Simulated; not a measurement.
# Hf2ZrC3: one candidate of a structure search, part 2 of 3

The task: take a trial cell of Hf2ZrC3 to zero force and stress.

DFT PBE, scalar-relativistic, plane waves, PAW.

**3. Rough relaxation on the coarse mesh**

Contents of input.yaml:

```yaml
crystal:
  lattice:
    - [5.508415, 0.0, 0.0]
    - [-2.7542075, 4.77042733, 0.0]
    - [0.0, 0.0, 3.31844126]
  atoms:
    - { symbol: Zr, position: [0.0, 0.0, 0.0] }
    - { symbol: Hf, position: [0.33333333, 0.66666667, 0.0] }
    - { symbol: Hf, position: [0.66666667, 0.33333333, 0.0] }
    - { symbol: C, position: [0.5, 0.0, 0.5] }
    - { symbol: C, position: [0.5, 0.5, 0.5] }
    - { symbol: C, position: [0.0, 0.5, 0.5] }
basis:
  ecutwfc: 420
kpoints:
  mp_grid: { grid: [6, 6, 6] }
hamiltonian:
  xc: pbe
scf:
  occupations: { method: gaussian, width: 0.1 }
  lower_state_search: "off"
output:
  forces: true
  stress: true
  eigenvalues: true
relax:
  adjacent_minimum: "off"
  f_tol: 0.04
  max_steps: 70
  cell: { stress_tol: 0.4 }
```

The run is started by

```
dft run input.yaml --threads 1 --pin off --max-ram 2560MiB --backend cpu --events-out ev --progress --plain --runs-dir out
```

The program printed:

```text
Warning: RAYON_NUM_THREADS=1 ignored (pool sized by the plan → 1); use --threads N
Engine: dft, x86_64-unknown-linux-gnu
Pseudopotentials: kind: paw
Pseudopotential: Zr, paw, valence charge 12, recommended cutoff 420 eV (normal), Zr.paw
Pseudopotential: Hf, paw, valence charge 26, recommended cutoff 420 eV (normal), Hf.paw
Pseudopotential: C, paw, valence charge 4, recommended cutoff 420 eV (normal), C.paw
Functional definition: PBE
  parameter kappa = 0.804
  parameter beta = 0.06672455060314922
  exchange = pbe_x(kappa = kappa, mu = beta*pi^2/3)
  correlation = pbe_c(beta = beta)
Crystal: 6 atoms, lattice volume = 87.200 Å³
Basis set: ecut = 420 eV, 1697 PW (Γ), exchange–correlation on 80×80×48 points (8 copies of the dense FFT grid, shifted against one another)
Bands: 46, of which v1, the nominal top of the filled ones, is band 38 counted from 1 (37 counted from 0)
Symmetry: 24 space group operations
Space group: P6/mmm (ITA 191), of the structure as read, at distance tolerance 4.4e-5 Å
k-points: 28 of 216
Non-local potential: Zr, projectors of the file, l = 0: 3, l = 1: 2, l = 2: 2, l = 3: 2
Non-local potential: Hf, projectors of the file, l = 0: 3, l = 1: 2, l = 2: 2, l = 3: 3
Non-local potential: C, projectors of the file, l = 0: 2, l = 1: 2, l = 2: 1
PAW form: soft (Blöchl's): semilocal exchange-correlation on the pseudo side does not see the compensation charge
PAW one-centre angular grid: Zr, 590 points (default); XC on 64 Gauss nodes
PAW one-centre angular grid: Hf, 590 points (default); XC on 64 Gauss nodes
PAW one-centre angular grid: C, 110 points (default); XC on 64 Gauss nodes
Initial density: superposition of atomic densities (neutral atoms: chi_scale 0, normalization atom), corrected by the library's trained network
Initial wavefunctions: pseudopotential atomic-orbital guess
Functional: x = pbe(κ = 0.804, μ = 0.2195149727645171), c = pbe(β = 0.06672455060314922)
SCF iter   1: F=—  HF=-36376.842756 eV  |F-HF|=—  |Δ(HF+E_count)|=         —  Δρ=1.05e-2  dr2=1.85e-1  ethr=1.77e-3  ⟨swp⟩=4.6  Hψ=3946  notcnv=0
preconditioner: auto → Kerker (q_TF=auto, 2.666 Å⁻¹)  [metal: Δε(μ)=0.019 eV  Ē_g=15.389 eV  σ=0.100 eV  W_gap=0.11  n_scr=32 (ndim 8)  ℏωp=33.3 eV  f_vac=0.000  D(μ)=4.35/eV (n_scr^D=44)]
SCF iter   2: F=—  HF=-36376.826494 eV  |F-HF|=—  |Δ(HF+E_count)|=   1.63e-2  Δρ=6.37e-3  dr2=7.95e-2  ethr=2.43e-4  ⟨swp⟩=1.0  Hψ=1512  notcnv=0
SCF iter   3: F=—  HF=-36376.812771 eV  |F-HF|=—  |Δ(HF+E_count)|=   1.37e-2  Δρ=1.47e-3  dr2=2.95e-3  ethr=1.05e-4  ⟨swp⟩=2.0  Hψ=1436  notcnv=0
SCF iter   4: F=—  HF=-36376.812483 eV  |F-HF|=—  |Δ(HF+E_count)|=   2.88e-4  Δρ=8.52e-4  dr2=6.31e-4  ethr=3.88e-6  ⟨swp⟩=2.0  Hψ=2412  notcnv=0  defer=2
SCF iter   5: F=—  HF=-36376.811797 eV  |F-HF|=—  |Δ(HF+E_count)|=   6.86e-4  Δρ=2.79e-4  dr2=7.43e-5  ethr=8.30e-7  ⟨swp⟩=2.0  Hψ=2274  notcnv=0  defer=2
SCF iter   6: F=—  HF=-36376.811808 eV  |F-HF|=—  |Δ(HF+E_count)|=   1.10e-5  Δρ=1.17e-4  dr2=1.44e-5  ethr=9.77e-8  ⟨swp⟩=2.0  Hψ=1992  notcnv=0  defer=11
SCF iter   7: F=—  HF=-36376.811807 eV  |F-HF|=—  |Δ(HF+E_count)|=   9.88e-7  Δρ=2.60e-5  dr2=8.67e-7  ethr=1.90e-8  ⟨swp⟩=2.0  Hψ=1511  notcnv=0  defer=11
SCF iter   8: F=-36376.811807 eV  HF=-36376.811807 eV  |F-HF|=3.50e-8  |Δ(HF+E_count)|=   5.10e-8  Δρ=8.07e-6  dr2=7.88e-8  ethr=1.32e-10  ⟨swp⟩=7.5  Hψ=5838  notcnv=0
SCF 1 converged in 8 iterations: F = -36376.811807 eV  dr2 = 7.88e-8
relax step   1: F+E_penalty+E_count = -36376.81180665 eV  Δ(F+E_penalty+E_count) = +0.000e0 eV  max|allowed force component| = 9.637e-19 eV/Å  Δτ_max = 0.0000 Å  P = -5.612 GPa  Ω = 87.200 Å³  (8 SCF iters, dr2 threshold 1.00e-7 eV, accepted)
Crystal: 6 atoms, lattice volume = 85.578 Å³
Basis set: ecut = 420 eV, 1667 PW (Γ), exchange–correlation on 80×80×48 points (8 copies of the dense FFT grid, shifted against one another)
Initial density: handed on by an earlier stage of this run
Initial wavefunctions: those handed on with the density
iter 1 solved again at ethr=1.15e-3 eV; its pass at ethr=3.10e-3 eV (dr2=8.78e-1 eV) is discarded
SCF iter   1: F=—  HF=-36377.450671 eV  |F-HF|=—  |Δ(HF+E_count)|=         —  Δρ=2.12e-2  dr2=8.83e-1  ethr=1.15e-3  ⟨swp⟩=1.1  Hψ=6538  notcnv=0
preconditioner: auto → Kerker (q_TF=auto, 2.675 Å⁻¹)  [metal: Δε(μ)=0.013 eV  Ē_g=15.471 eV  σ=0.100 eV  W_gap=0.07  n_scr=32 (ndim 8)  ℏωp=33.6 eV  f_vac=0.000  D(μ)=5.39/eV (n_scr^D=56)]
SCF iter   2: F=—  HF=-36377.373501 eV  |F-HF|=—  |Δ(HF+E_count)|=   7.72e-2  Δρ=1.15e-2  dr2=2.95e-1  ethr=1.15e-3  ⟨swp⟩=1.4  Hψ=1323  notcnv=0
SCF iter   3: F=—  HF=-36377.330084 eV  |F-HF|=—  |Δ(HF+E_count)|=   4.34e-2  Δρ=3.61e-3  dr2=3.30e-2  ethr=3.89e-4  ⟨swp⟩=2.1  Hψ=2202  notcnv=0
SCF iter   4: F=—  HF=-36377.319953 eV  |F-HF|=—  |Δ(HF+E_count)|=   1.01e-2  Δρ=2.03e-3  dr2=1.27e-2  ethr=4.34e-5  ⟨swp⟩=2.3  Hψ=2292  notcnv=0  defer=1
SCF iter   5: F=—  HF=-36377.317999 eV  |F-HF|=—  |Δ(HF+E_count)|=   1.95e-3  Δρ=9.58e-4  dr2=1.73e-3  ethr=1.67e-5  ⟨swp⟩=1.9  Hψ=1376  notcnv=0  defer=1
SCF iter   6: F=—  HF=-36377.317669 eV  |F-HF|=—  |Δ(HF+E_count)|=   3.30e-4  Δρ=3.38e-4  dr2=2.74e-4  ethr=2.28e-6  ⟨swp⟩=2.1  Hψ=2082  notcnv=0  defer=1
SCF iter   7: F=—  HF=-36377.317618 eV  |F-HF|=—  |Δ(HF+E_count)|=   5.16e-5  Δρ=1.65e-4  dr2=6.95e-5  ethr=3.60e-7  ⟨swp⟩=1.7  Hψ=1464  notcnv=0  defer=1
SCF iter   8: F=—  HF=-36377.317604 eV  |F-HF|=—  |Δ(HF+E_count)|=   1.39e-5  Δρ=5.08e-5  dr2=5.22e-6  ethr=9.14e-8  ⟨swp⟩=2.0  Hψ=1492  notcnv=0  defer=1
SCF iter   9: F=—  HF=-36377.317603 eV  |F-HF|=—  |Δ(HF+E_count)|=   7.87e-7  Δρ=2.55e-5  dr2=1.55e-6  ethr=6.86e-9  ⟨swp⟩=2.0  Hψ=2226  notcnv=0  defer=1
SCF iter  10: F=-36377.317603 eV  HF=-36377.317603 eV  |F-HF|=3.87e-9  |Δ(HF+E_count)|=   3.42e-7  Δρ=3.37e-6  dr2=6.44e-9  ethr=7.89e-10  ⟨swp⟩=9.6  Hψ=6752  notcnv=0
SCF 2 converged in 10 iterations: F = -36377.317603 eV  dr2 = 6.44e-9
relax step   2: F+E_penalty+E_count = -36377.31760253 eV  Δ(F+E_penalty+E_count) = -5.058e-1 eV  max|allowed force component| = 5.204e-18 eV/Å  Δτ_max = 0.0000 Å  P = -0.205 GPa  Ω = 85.578 Å³  energy of the carried Pulay correction = +2.399e-3 eV  (10 SCF iters, dr2 threshold 6.00e-7 eV, accepted)
Crystal: 6 atoms, lattice volume = 86.407 Å³
Basis set: ecut = 420 eV, 1691 PW (Γ), exchange–correlation on 80×80×48 points (8 copies of the dense FFT grid, shifted against one another)
iter 1 solved again at ethr=1.14e-4 eV; its pass at ethr=3.10e-3 eV (dr2=8.69e-2 eV) is discarded
SCF iter   1: F=—  HF=-36377.405437 eV  |F-HF|=—  |Δ(HF+E_count)|=         —  Δρ=8.56e-3  dr2=8.94e-2  ethr=1.14e-4  ⟨swp⟩=1.9  Hψ=7637  notcnv=0
preconditioner: auto → Kerker (q_TF=auto, 2.671 Å⁻¹)  [metal: Δε(μ)=0.016 eV  Ē_g=15.319 eV  σ=0.100 eV  W_gap=0.09  n_scr=32 (ndim 8)  ℏωp=33.4 eV  f_vac=0.000  D(μ)=4.02/eV (n_scr^D=32)]
SCF iter   2: F=—  HF=-36377.392214 eV  |F-HF|=—  |Δ(HF+E_count)|=   1.32e-2  Δρ=4.97e-3  dr2=3.24e-2  ethr=1.14e-4  ⟨swp⟩=1.0  Hψ=1288  notcnv=0
SCF iter   3: F=—  HF=-36377.385392 eV  |F-HF|=—  |Δ(HF+E_count)|=   6.82e-3  Δρ=1.17e-3  dr2=1.30e-3  ethr=4.26e-5  ⟨swp⟩=2.0  Hψ=1840  notcnv=0
SCF iter   4: F=—  HF=-36377.385275 eV  |F-HF|=—  |Δ(HF+E_count)|=   1.18e-4  Δρ=5.81e-4  dr2=3.83e-4  ethr=1.71e-6  ⟨swp⟩=2.0  Hψ=2321  notcnv=0
SCF iter   5: F=—  HF=-36377.385174 eV  |F-HF|=—  |Δ(HF+E_count)|=   1.01e-4  Δρ=2.32e-4  dr2=5.73e-5  ethr=5.05e-7  ⟨swp⟩=2.0  Hψ=1675  notcnv=0
SCF iter   6: F=—  HF=-36377.385166 eV  |F-HF|=—  |Δ(HF+E_count)|=   7.58e-6  Δρ=4.26e-5  dr2=1.57e-6  ethr=7.53e-8  ⟨swp⟩=2.0  Hψ=2191  notcnv=0
SCF iter   7: F=—  HF=-36377.385163 eV  |F-HF|=—  |Δ(HF+E_count)|=   3.57e-6  Δρ=2.71e-5  dr2=7.71e-7  ethr=7.89e-10  ⟨swp⟩=8.8  Hψ=7277  notcnv=0
SCF iter   8: F=-36377.385163 eV  HF=-36377.385163 eV  |F-HF|=4.77e-8  |Δ(HF+E_count)|=   8.84e-8  Δρ=1.17e-5  dr2=1.01e-7  ethr=7.89e-10  ⟨swp⟩=4.9  Hψ=5118  notcnv=0
SCF 3 converged in 8 iterations: F = -36377.385163 eV  dr2 = 1.01e-7
relax step   3: F+E_penalty+E_count = -36377.38516266 eV  Δ(F+E_penalty+E_count) = -6.756e-2 eV  max|allowed force component| = 9.541e-18 eV/Å  Δτ_max = 0.0000 Å  P = +0.642 GPa  Ω = 86.407 Å³  energy of the carried Pulay correction = +1.632e-3 eV  (8 SCF iters, dr2 threshold 6.00e-7 eV, accepted)
Crystal: 6 atoms, lattice volume = 86.475 Å³
Basis set: ecut = 420 eV, 1715 PW (Γ), exchange–correlation on 80×80×48 points (8 copies of the dense FFT grid, shifted against one another)
iter 1 solved again at ethr=7.74e-6 eV; its pass at ethr=3.10e-3 eV (dr2=5.89e-3 eV) is discarded
SCF iter   1: F=—  HF=-36377.393802 eV  |F-HF|=—  |Δ(HF+E_count)|=         —  Δρ=2.08e-3  dr2=6.23e-3  ethr=7.74e-6  ⟨swp⟩=2.0  Hψ=7022  notcnv=0
preconditioner: auto → Kerker (q_TF=auto, 2.670 Å⁻¹)  [metal: Δε(μ)=0.012 eV  Ē_g=15.318 eV  σ=0.100 eV  W_gap=0.07  n_scr=32 (ndim 8)  ℏωp=33.4 eV  f_vac=0.000  D(μ)=3.72/eV (n_scr^D=32)]
SCF iter   2: F=—  HF=-36377.392723 eV  |F-HF|=—  |Δ(HF+E_count)|=   1.08e-3  Δρ=9.69e-4  dr2=1.10e-3  ethr=7.74e-6  ⟨swp⟩=2.0  Hψ=1457  notcnv=0
SCF iter   3: F=—  HF=-36377.392487 eV  |F-HF|=—  |Δ(HF+E_count)|=   2.36e-4  Δρ=3.93e-4  dr2=1.89e-4  ethr=1.44e-6  ⟨swp⟩=2.0  Hψ=1960  notcnv=0
SCF iter   4: F=—  HF=-36377.392411 eV  |F-HF|=—  |Δ(HF+E_count)|=   7.62e-5  Δρ=1.38e-4  dr2=2.18e-5  ethr=2.49e-7  ⟨swp⟩=2.0  Hψ=2183  notcnv=0
SCF iter   5: F=—  HF=-36377.392403 eV  |F-HF|=—  |Δ(HF+E_count)|=   7.64e-6  Δρ=7.48e-5  dr2=4.40e-6  ethr=2.87e-8  ⟨swp⟩=2.4  Hψ=2546  notcnv=0
SCF iter   6: F=—  HF=-36377.392403 eV  |F-HF|=—  |Δ(HF+E_count)|=   3.35e-7  Δρ=3.04e-5  dr2=1.05e-6  ethr=5.78e-9  ⟨swp⟩=2.0  Hψ=2074  notcnv=0
SCF iter   7: F=-36377.392402 eV  HF=-36377.392402 eV  |F-HF|=4.86e-8  |Δ(HF+E_count)|=   1.64e-7  Δρ=7.10e-6  dr2=7.03e-8  ethr=7.89e-10  ⟨swp⟩=6.7  Hψ=6416  notcnv=0
SCF 4 converged in 7 iterations: F = -36377.392402 eV  dr2 = 7.03e-8
relax step   4: F+E_penalty+E_count = -36377.39240242 eV  Δ(F+E_penalty+E_count) = -7.240e-3 eV  max|allowed force component| = 8.963e-18 eV/Å  Δτ_max = 0.0000 Å  P = -0.207 GPa  Ω = 86.475 Å³  energy of the carried Pulay correction = +1.475e-3 eV  (7 SCF iters, dr2 threshold 6.00e-7 eV, accepted)
Crystal: 6 atoms, lattice volume = 86.433 Å³
iter 1 solved again at ethr=4.12e-7 eV; its pass at ethr=3.10e-3 eV (dr2=3.13e-4 eV) is discarded
SCF iter   1: F=—  HF=-36377.393039 eV  |F-HF|=—  |Δ(HF+E_count)|=         —  Δρ=4.62e-4  dr2=3.17e-4  ethr=4.12e-7  ⟨swp⟩=2.4  Hψ=6045  notcnv=0
preconditioner: auto → Kerker (q_TF=auto, 2.670 Å⁻¹)  [metal: Δε(μ)=0.010 eV  Ē_g=15.320 eV  σ=0.100 eV  W_gap=0.05  n_scr=32 (ndim 8)  ℏωp=33.4 eV  f_vac=0.000  D(μ)=3.53/eV (n_scr^D=32)]
SCF iter   2: F=—  HF=-36377.392968 eV  |F-HF|=—  |Δ(HF+E_count)|=   7.11e-5  Δρ=2.08e-4  dr2=5.08e-5  ethr=4.12e-7  ⟨swp⟩=2.0  Hψ=1462  notcnv=0
SCF iter   3: F=—  HF=-36377.392957 eV  |F-HF|=—  |Δ(HF+E_count)|=   1.16e-5  Δρ=8.72e-5  dr2=9.43e-6  ethr=6.68e-8  ⟨swp⟩=2.4  Hψ=2060  notcnv=0
SCF iter   4: F=—  HF=-36377.392955 eV  |F-HF|=—  |Δ(HF+E_count)|=   1.69e-6  Δρ=3.58e-5  dr2=1.13e-6  ethr=1.24e-8  ⟨swp⟩=2.0  Hψ=2349  notcnv=0
SCF iter   5: F=-36377.392953 eV  HF=-36377.392953 eV  |F-HF|=1.17e-8  |Δ(HF+E_count)|=   2.00e-6  Δρ=1.83e-5  dr2=1.86e-7  ethr=7.89e-10  ⟨swp⟩=7.6  Hψ=7007  notcnv=0
SCF 5 converged in 5 iterations: F = -36377.392953 eV  dr2 = 1.86e-7
relax step   5: F+E_penalty+E_count = -36377.39295284 eV  Δ(F+E_penalty+E_count) = -5.504e-4 eV  max|allowed force component| = 1.889e-17 eV/Å  Δτ_max = 0.0000 Å  P = +0.011 GPa  Ω = 86.433 Å³  energy of the carried Pulay correction = +1.542e-3 eV  (5 SCF iters, dr2 threshold 6.00e-7 eV, accepted)
Initial wavefunctions: pseudopotential atomic-orbital guess (no wavefunctions were taken with the density)
iter 1 solved again at ethr=6.07e-8 eV; its pass at ethr=3.10e-3 eV (dr2=4.61e-5 eV) is discarded
SCF iter   1: F=—  HF=-36377.395165 eV  |F-HF|=—  |Δ(HF+E_count)|=         —  Δρ=2.13e-4  dr2=4.65e-6  ethr=6.07e-8  ⟨swp⟩=3.1  Hψ=7484  notcnv=0
preconditioner: auto → Kerker (q_TF=auto, 2.670 Å⁻¹)  [metal: Δε(μ)=0.010 eV  Ē_g=15.319 eV  σ=0.100 eV  W_gap=0.06  n_scr=32 (ndim 8)  ℏωp=33.4 eV  f_vac=0.000  D(μ)=3.55/eV (n_scr^D=32)]
SCF iter   2: F=—  HF=-36377.395172 eV  |F-HF|=—  |Δ(HF+E_count)|=   6.94e-6  Δρ=1.15e-4  dr2=1.21e-6  ethr=6.12e-9  ⟨swp⟩=2.0  Hψ=1796  notcnv=0
SCF iter   3: F=—  HF=-36377.395180 eV  |F-HF|=—  |Δ(HF+E_count)|=   8.64e-6  Δρ=1.74e-5  dr2=4.68e-8  ethr=1.60e-9  ⟨swp⟩=2.0  Hψ=2014  notcnv=0
SCF iter   4: F=—  HF=-36377.395180 eV  |F-HF|=—  |Δ(HF+E_count)|=   1.09e-7  Δρ=4.63e-6  dr2=7.60e-9  ethr=6.15e-11  ⟨swp⟩=2.2  Hψ=2366  notcnv=0
SCF iter   5: F=-36377.395180 eV  HF=-36377.395180 eV  |F-HF|=3.93e-10  |Δ(HF+E_count)|=   4.26e-9  Δρ=1.66e-6  dr2=1.67e-9  ethr=5.05e-12  ⟨swp⟩=4.6  Hψ=4746  notcnv=0
SCF 6 converged in 5 iterations: F = -36377.395180 eV  dr2 = 1.67e-9
relax step   6: F+E_penalty+E_count = -36377.39518044 eV  Δ(F+E_penalty+E_count) = -2.228e-3 eV  max|allowed force component| = 1.985e-17 eV/Å  Δτ_max = 0.0000 Å  P = +0.061 GPa  Ω = 86.433 Å³  stress off target by 1.30e-1 GPa  SCF on the basis re-selected at this cell (its energy is not comparable with the rows above)  (5 SCF iters)
basis re-selected at this cell: Δ(F+E_penalty+E_count) = -2.228e-3 eV, ΔP = +0.050 GPa vs the last step (what re-selecting the basis moved, of the pressure what is left beyond the Pulay correction that the steps carried, after the strain that the cell walked since its last selection, with what the two solves' SCF thresholds leave and, on support functions, any second-order correction that the steps lacked; it is no measure of the basis error at this ecutwfc). This SCF's stress stands 1.30e-1 GPa from its target on what of the cell is left free (relax.cell.stress_tol is 4.00e-1 GPa) and its largest allowed force component is 1.99e-17 eV/Å (relax.f_tol is 4.00e-2 eV/Å): within both
SCF converged after 5 iterations
Free energy (F): -36377.395180 eV
Harris-Foulkes:  -36377.395180 eV  (|F-HF|=3.93e-10)
Internal energy: -36377.377449 eV  (E = F + TS)
E sigma→0 (E₀):  -36377.386315 eV
Entropy (-TS):   -0.017732 eV (-2.955 meV/atom)
Fermi energy:    15.934404 eV
--- Per-component energies (eV) ---
  E_band       = -34.132500
  E_kinetic    = 1438.129647
  E_local      = -13085.594709  (includes V_loc(G=0)·N_el)
  E_nonlocal   = -2323.542130
  E_hartree    = 6048.096318
  E_xc         = -905.024069
  E_vxc        = -900.896703  (∫ρ·V_xc dr)
  E_paw        = -17107.728831  (= ΣΔE_a)
  E_vpaw       = 2741.578073  (= ΣTr[D̂ρ^β])
  E_aug_tail   = 0.000040  (compensation charges beyond the density's cutoff)
  E_ewald      = -10441.713715
  E_smearing   = -0.017732  (= −TS)
  E_closure    = 0.000000  (closes the sum)
  Σ components = -36377.395180   (vs F -36377.395180, Δ=0.00e0)
--- Forces (eV/Å), atoms counted from 1 ---
  atom   1  Zr    -0.00000000    -0.00000000     0.00000000
  atom   2  Hf    -0.00000000     0.00000000     0.00000000
  atom   3  Hf    -0.00000000    -0.00000000    -0.00000000
  atom   4  C     -0.00000000     0.00000000     0.00000000
  atom   5  C      0.00000000    -0.00000000     0.00000000
  atom   6  C      0.00000000     0.00000000     0.00000000
  max |Σ_I F_I| component: 9.25e-18 eV/Å
--- Stress (GPa, compression-positive) ---
        0.129599      -0.000000       0.000000
        0.000000       0.129599      -0.000000
        0.000000      -0.000000      -0.076915
  P = ⅓ Tr σ = 0.0608 GPa (0.608 kbar)
--- Band table (eV; the first three rows and the last of 28) ---
  k-point 0: bands = ["-44.4894", "-44.4674", "-33.7415", "-13.5487", "-13.5487", "-13.2906", "-13.2906", "-12.9104", "-12.8312", "-11.8061", "-11.8061", "-11.1797", "4.0392", "5.4987", "5.5111", "5.5111", "5.5356", "5.5397", "5.5427", "5.5782", "5.5782", "5.5793", "5.5793", "5.6046", "5.6046", "5.6387", "5.6681", "7.4701", "7.4701", "10.2933", "12.3649", "12.3649", "14.2352", "14.5148", "14.5148", "14.5443", "16.3256", "16.3256", "16.8983", "16.9753", "16.9753", "17.2602", "18.5139", "18.5139", "19.6690", "20.2008"]
  k-point 1: bands = ["-44.4813", "-44.4594", "-33.7246", "-13.5223", "-13.5223", "-13.2680", "-13.2680", "-13.0942", "-13.0043", "-11.7881", "-11.7881", "-11.3524", "4.5750", "5.4934", "5.4934", "5.5010", "5.5403", "5.5429", "5.5495", "5.5891", "5.5891", "5.5913", "5.5913", "5.5992", "5.5992", "5.6248", "5.6500", "7.3578", "7.3578", "11.1396", "12.3222", "12.3222", "13.6889", "14.0056", "14.0056", "15.2911", "15.9592", "15.9592", "16.4868", "16.4868", "17.2531", "17.4416", "18.1777", "18.1777", "20.1183", "21.1888"]
  k-point 2: bands = ["-44.4652", "-44.4433", "-33.6905", "-13.4690", "-13.4690", "-13.4439", "-13.3355", "-13.2223", "-13.2223", "-11.7516", "-11.7516", "-11.6847", "5.4342", "5.4509", "5.4509", "5.5057", "5.5414", "5.5434", "5.5753", "5.5794", "5.5794", "5.6186", "5.6186", "5.6211", "5.6301", "5.6301", "6.0710", "7.1002", "7.1002", "11.7053", "11.9607", "11.9607", "13.1058", "13.3830", "13.3830", "15.4597", "15.4597", "16.8450", "16.8450", "17.3248", "17.3248", "17.8488", "17.8957", "18.3811", "20.1421", "20.1421"]
  k-point 27: bands = ["-44.4461", "-44.4461", "-33.6735", "-13.5520", "-13.5520", "-13.4666", "-13.3255", "-13.3255", "-13.1569", "-11.8470", "-11.7386", "-11.7386", "5.4254", "5.4885", "5.4885", "5.5152", "5.5152", "5.5250", "5.5250", "5.5886", "5.6022", "5.6022", "5.6365", "5.6442", "5.6442", "5.6511", "6.7633", "6.9075", "6.9075", "11.8017", "11.8017", "13.2266", "13.4945", "13.4945", "13.7036", "14.3651", "15.2743", "15.3343", "15.3343", "16.6467", "16.6467", "17.8371", "17.8371", "19.6744", "19.6744", "21.1873"]
--- Relaxed structure (5 steps of the walk, 5 accepted, 1 SCFs on fresh bases) ---
  F+E_penalty+E_count = -36377.39518044 eV   max|allowed force component| = 1.985e-17 eV/Å   (the final SCF, on the basis selected at the relaxed cell)
  cell:  # Å, volume = 86.4326 Å³
    - [5.689591552998834, 0.0, -3.1898225040994512e-34]
    - [-2.844795776499417, 4.927330822054347, -3.357301014611937e-18]
    - [-1.921648714498616e-34, -2.3354314917210276e-18, 3.083080666333296]
  atoms:
    - { symbol: Zr, position: [-8.811592010672905e-35, -5.677350892233487e-35, 1.8546030753437107e-68] }
    - { symbol: Hf, position: [0.33333333333333326, 0.6666666666666665, 3.851859888774472e-34] }
    - { symbol: Hf, position: [0.6666666666666666, 0.33333333333333326, -3.3703774026776627e-34] }
    - { symbol: C, position: [0.5, 0.0, 0.5] }
    - { symbol: C, position: [0.49999999999999994, 0.4999999999999999, 0.5] }
    - { symbol: C, position: [-5.5392657488090235e-17, 0.4999999999999999, 0.5] }
```

Wall time 95 s (1 thread of Intel Xeon at 2.50GHz (Skylake/Cascade Lake), shared host); peak memory 0.46 GiB.

The steps of the relaxation:

| step | E - E(step 1) (eV/cell) | largest force component (eV/Å) | pressure (GPa) | volume (Å³) |
| --- | --- | --- | --- | --- |
| 1 | 0.0000 | 0.0000 | -5.61 | 87.20 |
| 2 | -0.5058 | 0.0000 | -0.21 | 85.58 |
| 3 | -0.5734 | 0.0000 | 0.64 | 86.41 |
| 4 | -0.5806 | 0.0000 | -0.21 | 86.47 |
| 5 | -0.5811 | 0.0000 | 0.01 | 86.43 |
| 6 | -0.5834 | 0.0000 | 0.06 | 86.43 |

Step 1 is the start. Step 6 repeats the geometry before it on a plane-wave basis chosen anew for that cell, so its energy need not be comparable with the rows above.

|  | before | after | change |
| --- | --- | --- | --- |
| a (Å) | 5.508 | 5.690 | +3.3 % |
| b (Å) | 5.508 | 5.690 | +3.3 % |
| c (Å) | 3.318 | 3.083 | -7.1 % |
| volume (Å³/atom) | 14.53 | 14.41 | -0.9 % |
| shortest distance (Å) | 2.298 | 2.253 | -2.0 % |
| space group (0.01 Å) | P6/mmm | P6/mmm | same |

The run keeps the 24 symmetry operations of the start, so it could not have lowered the symmetry.

[end of part 2 of 3]
